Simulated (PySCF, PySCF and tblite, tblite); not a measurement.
# C6H8O: a path driven as a shift of bonds, and NMR exchange

Aim: the barrier and rate of a shift of bonds in C6H8O (`COC1=CCC=C1`), and what it does to NMR lines.

Programs: PySCF 2.14.0 with density-fitted response routines of our own, and tblite 0.8.0. All values are computed, except where a source is named. Atoms count from 0 throughout.

## 1. The molecule as given

15 atoms, charge 0, multiplicity 1; geometry from: force field or distance geometry start.

Bonds of the start (Å): C0–H7 1.09, C0–H8 1.10, C0–H9 1.10, C0–O1 1.41, C2–C3 1.35, C2–C6 1.43, C3–C4 1.50, C3–H10 1.07, C4–C5 1.50, C4–H11 1.09, C4–H12 1.09, C5–C6 1.33, C5–H13 1.09, C6–H14 1.07, O1–C2 1.37.

## 2. GFN2-xTB relaxation, start minimum

Job settings and geometry (Å):

```
{"job": {"xc": "GFN2-xTB", "basis": "xTB", "kind": "relax"}, "charge": 0, "multiplicity": 1}
C     -2.515100    -0.030200    -0.017600
O     -1.457300    -0.954100     0.062200
C     -0.197600    -0.425300     0.037000
C      0.221700     0.853600    -0.082700
C      1.723500     0.854300    -0.057300
C      2.045800    -0.605000     0.062500
C      0.916600    -1.313600     0.115800
H     -2.489500     0.518500    -0.964200
H     -3.457500    -0.590900     0.026900
H     -2.512200     0.669500     0.831500
H     -0.388100     1.730500    -0.157400
H      2.106700     1.420900     0.788500
H      2.117600     1.269700    -0.986400
H      3.054300    -1.010400     0.104700
H      0.826600    -2.379300     0.214500
```

Launch:

```bash
$ OMP_NUM_THREADS=1 python ens_run.py task.json out
```

This one command runs the whole study; its stages follow in the order run.

Standard output:

```text
step      E/eV     max force
  0    -570.00626    1.122
  1    -570.02923    0.359
  2    -570.03485    0.256
  3    -570.04029    0.229
  4    -570.04390    0.159
  5    -570.04537    0.087
  6    -570.04603    0.065
  7    -570.04635    0.042
  8    -570.04656    0.035
  9    -570.04669    0.029
 10    -570.04676    0.022
 11    -570.04682    0.022
 12    -570.04687    0.020
 13    -570.04691    0.012
 14    -570.04692    0.011
 15    -570.04694    0.010
 16    -570.04695    0.011
 17    -570.04697    0.015
 18    -570.04699    0.017
 19    -570.04701    0.012
 20    -570.04704    0.013
 21    -570.04705    0.010
 22    -570.04706    0.006
 23    -570.04707    0.006
 24    -570.04708    0.008
 25    -570.04708    0.008
 26    -570.04709    0.006
 27    -570.04709    0.005
 28    -570.04710    0.004
 29    -570.04710    0.004
 30    -570.04710    0.003
```

The energy fell by 0.041 eV, and the atoms moved 0.02 Å (root mean square).

## 3. Relaxed scan, to the middle

Job settings and geometry (Å):

```
{"job": {"xc": "GFN2-xTB", "basis": "xTB", "coordinate": [["d", [11, 4], 1], ["d", [11, 5], -1]], "kind": "drive"}, "charge": 0, "multiplicity": 1}
C     -2.523516    -0.021891    -0.017231
O     -1.473313    -0.952618     0.068708
C     -0.218762    -0.439041     0.034029
C      0.210482     0.831853    -0.072149
C      1.705616     0.841786    -0.061539
C      2.048209    -0.605950     0.065929
C      0.927100    -1.331922     0.119398
H     -2.480983     0.536714    -0.958192
H     -3.446675    -0.597390     0.024169
H     -2.494200     0.685683     0.818104
H     -0.372975     1.728877    -0.153651
H      2.104996     1.423721     0.772491
H      2.118422     1.272466    -0.976923
H      3.059518    -0.966581     0.105053
H      0.831666    -2.397718     0.209891
```

Standard output:

```text
point  coordinate     E/eV
  0     -0.939     -570.00641
  1     -0.815     -569.88938
  2     -0.686     -569.70425
  3     -0.547     -569.45918
  4     -0.392     -569.16927
  5     -0.211     -568.88919
  6     -0.005     -568.75659
```

Hardware: 1 thread of Intel Xeon 6975P-C, shared host.

The highest point is number 6, 28.8 kcal/mol above the first.

## 4. Relaxed scan, from the middle, back

Job settings and geometry (Å):

```
{"job": {"xc": "GFN2-xTB", "basis": "xTB", "coordinate": [["d", [11, 4], 1], ["d", [11, 5], -1]], "kind": "drive"}, "charge": 0, "multiplicity": 1}
C     -2.517323    -0.015940     0.003460
O     -1.466549    -0.927644     0.193055
C     -0.200754    -0.439641     0.044033
C      0.201251     0.857799    -0.261373
C      1.601083     0.899050    -0.272728
C      2.065817    -0.484035     0.032431
C      0.917865    -1.257468     0.207704
H     -2.469617     0.455577    -0.983432
H     -3.437465    -0.593086     0.082491
H     -2.511851     0.765202     0.772248
H     -0.432510     1.705821    -0.434693
H      2.081176     0.511728     0.861115
H      2.210649     1.691586    -0.666202
H      3.069199    -0.848721    -0.092500
H      0.887862    -2.299540     0.459721
```

Standard output:

```text
point  coordinate     E/eV
  0     -0.191     -568.86716
  1     -0.354     -569.10255
  2     -0.494     -569.35982
  3     -0.619     -569.59126
  4     -0.736     -569.78373
  5     -0.847     -569.92630
  6     -0.955     -570.01585
  7     -1.058     -570.04624
```

Hardware: 1 thread of Intel Xeon 6975P-C, shared host.

## 5. Relaxed scan, from the middle, on

job is that of step 4.

Standard output:

```text
point  coordinate     E/eV
  0      0.171     -568.82263
  1      0.339     -569.03443
  2      0.484     -569.28239
  3      0.612     -569.51271
  4      0.731     -569.70268
  5      0.845     -569.84738
  6      0.953     -569.93558
  7      1.057     -569.96605
```

Hardware: 1 thread of Intel Xeon 6975P-C, shared host.

## 6. Nudged elastic band, leg 1

Job settings and geometry (Å):

```
{"job": {"xc": "GFN2-xTB", "basis": "xTB", "kind": "neb"}, "charge": 0, "multiplicity": 1}
C     -2.523632    -0.027812    -0.026492
O     -1.471059    -0.956221     0.055594
C     -0.217894    -0.438917     0.025697
C      0.208097     0.833858    -0.071286
C      1.703288     0.847621    -0.059320
C      2.049479    -0.600017     0.059340
C      0.930272    -1.329306     0.106536
H     -2.482154     0.535120    -0.964918
H     -3.445325    -0.605810     0.012104
H     -2.496358     0.676173     0.811899
H     -0.377546     1.730046    -0.147302
H      2.100723     1.425615     0.778436
H      2.115391     1.284728    -0.972066
H      3.061683    -0.958129     0.097559
H      0.837385    -2.395970     0.189615
```

Standard output:

```text
image   E - E0 / eV
  0       0.0000
  1       0.0786
  2       0.5123
  3       1.2914
  4       0.4219
  5       0.1207
  6       0.0791
```

Hardware: 1 thread of Intel Xeon 6975P-C, shared host.

The highest point is number 3, 29.8 kcal/mol above the first.

## 7. Saddle search, leg 1

Job settings and geometry (Å):

```
{"job": {"xc": "GFN2-xTB", "basis": "xTB", "kind": "saddle"}, "charge": 0, "multiplicity": 1}
C     -2.516430    -0.017017     0.004652
O     -1.466993    -0.931799     0.188010
C     -0.200592    -0.443065     0.044072
C      0.201232     0.856090    -0.261137
C      1.599347     0.899908    -0.262618
C      2.066708    -0.483144     0.038695
C      0.917472    -1.258431     0.212178
H     -2.473018     0.453430    -0.983212
H     -3.437585    -0.591893     0.089855
H     -2.503591     0.764432     0.773413
H     -0.435526     1.701668    -0.438950
H      2.081292     0.496699     0.874723
H      2.208772     1.700075    -0.641769
H      3.069522    -0.845244    -0.095305
H      0.889390    -2.301707     0.457393
```

Standard output:

```text
step      E/eV     max force
  0    -568.75566   0.0435
  1    -568.75755   0.1081
  2    -568.75731   0.0295
  3    -568.75788   0.0598
  4    -568.75780   0.0196
  5    -568.75802   0.0187
  6    -568.75804   0.0000
lowest wavenumbers (cm-1): -1234.5 96.2 204.1 239.0 307.2 458.0
```

Hardware: 1 thread of Intel Xeon 6975P-C, shared host.

Point group C1; 1 imaginary mode, 1234i cm⁻¹, carried by H11, C5, C4. Steps downhill from it reached both ends.

## 8. DFT refinement, start: PBE0-D3(BJ)/def2-SVP

Job settings and geometry (Å):

```
{"job": {"xc": "PBE0", "basis": "def2-SVP", "kind": "refine"}, "charge": 0, "multiplicity": 1}
C     -2.523516    -0.021891    -0.017231
O     -1.473313    -0.952618     0.068708
C     -0.218762    -0.439041     0.034029
C      0.210482     0.831853    -0.072149
C      1.705616     0.841786    -0.061539
C      2.048209    -0.605950     0.065929
C      0.927100    -1.331922     0.119398
H     -2.480983     0.536714    -0.958192
H     -3.446675    -0.597390     0.024169
H     -2.494200     0.685683     0.818104
H     -0.372975     1.728877    -0.153651
H      2.104996     1.423721     0.772491
H      2.118422     1.272466    -0.976923
H      3.059518    -0.966581     0.105053
H      0.831666    -2.397718     0.209891
```

Standard output:

```text
step      E/eV     max force
  0     -8382.58405   0.9600
  1     -8382.63333   0.1686
  2     -8382.63404   0.0229
  3     -8382.63404   0.0051
```

Wall time 32 s (1 thread of Intel Xeon 6975P-C, shared host); peak memory 0.58 GiB.

Relaxing gained 0.050 eV and moved the atoms by 0.02 Å on average (rms).

**DFT refinement, saddle of leg 1: PBE0-D3(BJ)/def2-SVP**

Job settings and geometry (Å):

```
{"job": {"xc": "PBE0", "basis": "def2-SVP", "kind": "refine"}, "charge": 0, "multiplicity": 1}
C     -2.514495    -0.019055    -0.008272
O     -1.467312    -0.926724     0.218709
C     -0.201141    -0.441712     0.060360
C      0.198442     0.861565    -0.231291
C      1.596092     0.903044    -0.252889
C      2.065869    -0.482664     0.031870
C      0.917598    -1.260738     0.201549
H     -2.485543     0.378358    -1.028638
H     -3.437510    -0.578728     0.135779
H     -2.482627     0.815881     0.701043
H     -0.438724     1.710747    -0.389474
H      2.088009     0.489011     0.877122
H      2.204251     1.704582    -0.630737
H      3.066773    -0.845669    -0.114852
H      0.890319    -2.307898     0.429721
```

Standard output:

```text
step      E/eV     max force
  0     -8381.39293   1.1032
  1     -8381.46075   0.2922
  2     -8381.46334   0.1082
  3     -8381.46501   0.0257
  4     -8381.46527   0.0322
  5     -8381.46455   0.0559
  6     -8381.46539   0.0073
```

It took 56 s on 1 thread of Intel Xeon 6975P-C, shared host; peak memory 0.63 GiB.

Relaxing gained 0.072 eV and moved the atoms by 0.03 Å on average (rms).

**DFT refinement, end: PBE0-D3(BJ)/def2-SVP**

Job settings and geometry (Å):

```
{"job": {"xc": "PBE0", "basis": "def2-SVP", "kind": "refine"}, "charge": 0, "multiplicity": 1}
C     -2.532160    -0.031581    -0.080759
O     -1.481328    -0.914581     0.228665
C     -0.213334    -0.434181     0.120906
C      0.181242     0.907291    -0.282122
C      1.517218     0.992043    -0.264362
C      2.100698    -0.312801     0.160608
C      0.891888    -1.159100     0.381747
H     -2.479992     0.309093    -1.120441
H     -3.450537    -0.598973     0.064250
H     -2.537749     0.837864     0.585364
H     -0.501384     1.693669    -0.549334
H      2.698108    -0.207480     1.069096
H      2.114574     1.850467    -0.511281
H      2.758693    -0.728269    -0.606012
H      0.926413    -2.182482     0.699075
```

Standard output:

```text
step      E/eV     max force
  0     -8382.43071   0.9080
  1     -8382.48077   0.1777
  2     -8382.48148   0.0112
```

It took 24 s on 1 thread of Intel Xeon 6975P-C, shared host; peak memory 0.63 GiB.

Relaxing gained 0.051 eV and moved the atoms by 0.02 Å on average (rms).

## 9. Shieldings, start: PBE0/pcSseg-1 in cyclohexane

Job settings and geometry (Å):

```
{"job": {"kind": "nmr", "xc": "PBE0", "basis": "pcSseg-1", "solvent": "cyclohexane", "pop": false}, "charge": 0, "multiplicity": 1}
C     -2.512547    -0.026708    -0.017451
O     -1.462860    -0.949556     0.071478
C     -0.224936    -0.438894     0.035732
C      0.197186     0.847103    -0.071712
C      1.693611     0.841038    -0.061430
C      2.051752    -0.607303     0.064964
C      0.924733    -1.342248     0.120453
H     -2.469912     0.538955    -0.965475
H     -3.450729    -0.594553     0.023414
H     -2.485615     0.693353     0.819994
H     -0.413585     1.744210    -0.152633
H      2.113613     1.430707     0.775526
H      2.125138     1.280178    -0.980966
H      3.074887    -0.983092     0.103728
H      0.834851    -2.425201     0.212465
```

Standard output:

```text
coarse grid: 12568 points
cycle   1  E = -308.1229113712  dE =  1.096e+00  |g| = 5.130e-01  |ddm| = 3.499e+00
cycle   2  E = -308.1054473369  dE =  1.746e-02  |g| = 6.186e-01  |ddm| = 9.992e-01
cycle   3  E = -308.1779590189  dE = -7.251e-02  |g| = 7.943e-02  |ddm| = 5.601e-01
cycle   4  E = -308.1788317353  dE = -8.727e-04  |g| = 3.742e-02  |ddm| = 7.695e-02
cycle   5  E = -308.1791231782  dE = -2.914e-04  |g| = 9.403e-03  |ddm| = 3.646e-02
cycle   6  E = -308.1791415489  dE = -1.837e-05  |g| = 4.076e-03  |ddm| = 1.153e-02
cycle   7  E = -308.1791457844  dE = -4.235e-06  |g| = 4.774e-04  |ddm| = 3.838e-03
final grid: 121432 points
cycle   8  E = -308.2316945501  dE = -2.997e-05  |g| = 1.092e-02  |ddm| = 3.538e-02
cycle   9  E = -308.2316694419  dE =  2.511e-05  |g| = 1.611e-02  |ddm| = 1.848e-02
cycle  10  E = -308.2317181132  dE = -4.867e-05  |g| = 1.808e-03  |ddm| = 1.202e-02
cycle  11  E = -308.2317188768  dE = -7.636e-07  |g| = 2.717e-04  |ddm| = 1.840e-03
cycle  12  E = -308.2317188892  dE = -1.244e-08  |g| = 1.535e-04  |ddm| = 3.235e-04
cycle  13  E = -308.2317188949  dE = -5.624e-09  |g| = 2.245e-05  |ddm| = 1.290e-04
cycle  14  E = -308.2317188949  dE = -8.970e-11  |g| = 1.045e-05  |ddm| = 2.521e-05
converged SCF energy = -308.2317188949

GIAO shielding tensors (ppm)
atom      isotropic    diamagn.    paramagn.     s11        s22        s33       span
  0 C      128.386     245.631    -117.245    100.258    105.555    179.346     79.088
  1 O      229.112     396.942    -167.830    104.237    267.203    315.897    211.660
  2 C       14.214     253.022    -238.808    -74.152     38.471     78.322    152.474
  3 C       85.534     258.312    -172.777     13.101     80.170    163.331    150.230
  4 C      143.409     249.430    -106.022    132.489    143.929    153.807     21.318
  5 C       40.845     256.405    -215.560    -70.114     36.315    156.333    226.448
  6 C       46.655     251.670    -205.015    -55.105     58.386    136.684    191.789
  7 H       27.766      29.452      -1.686     24.814     25.446     33.038      8.224
  8 H       27.305      27.526      -0.220     23.182     25.705     33.028      9.846
  9 H       27.763      29.450      -1.688     24.807     25.441     33.039      8.232
 10 H       26.184      33.246      -7.063     23.268     26.278     29.005      5.737
 11 H       28.140      28.437      -0.296     23.531     26.192     34.698     11.167
 12 H       28.140      28.436      -0.296     23.531     26.192     34.698     11.167
 13 H       24.560      30.151      -5.590     23.470     24.669     25.541      2.071
 14 H       24.710      30.657      -5.947     23.029     24.227     26.874      3.844
```

It took 12 s on 1 thread of Intel Xeon 6975P-C, shared host; peak memory 0.85 GiB.

This run: HOMO -6.01 eV, LUMO -0.27 eV; dipole 1.32 D.

(Part 1 of 2 ends here.)
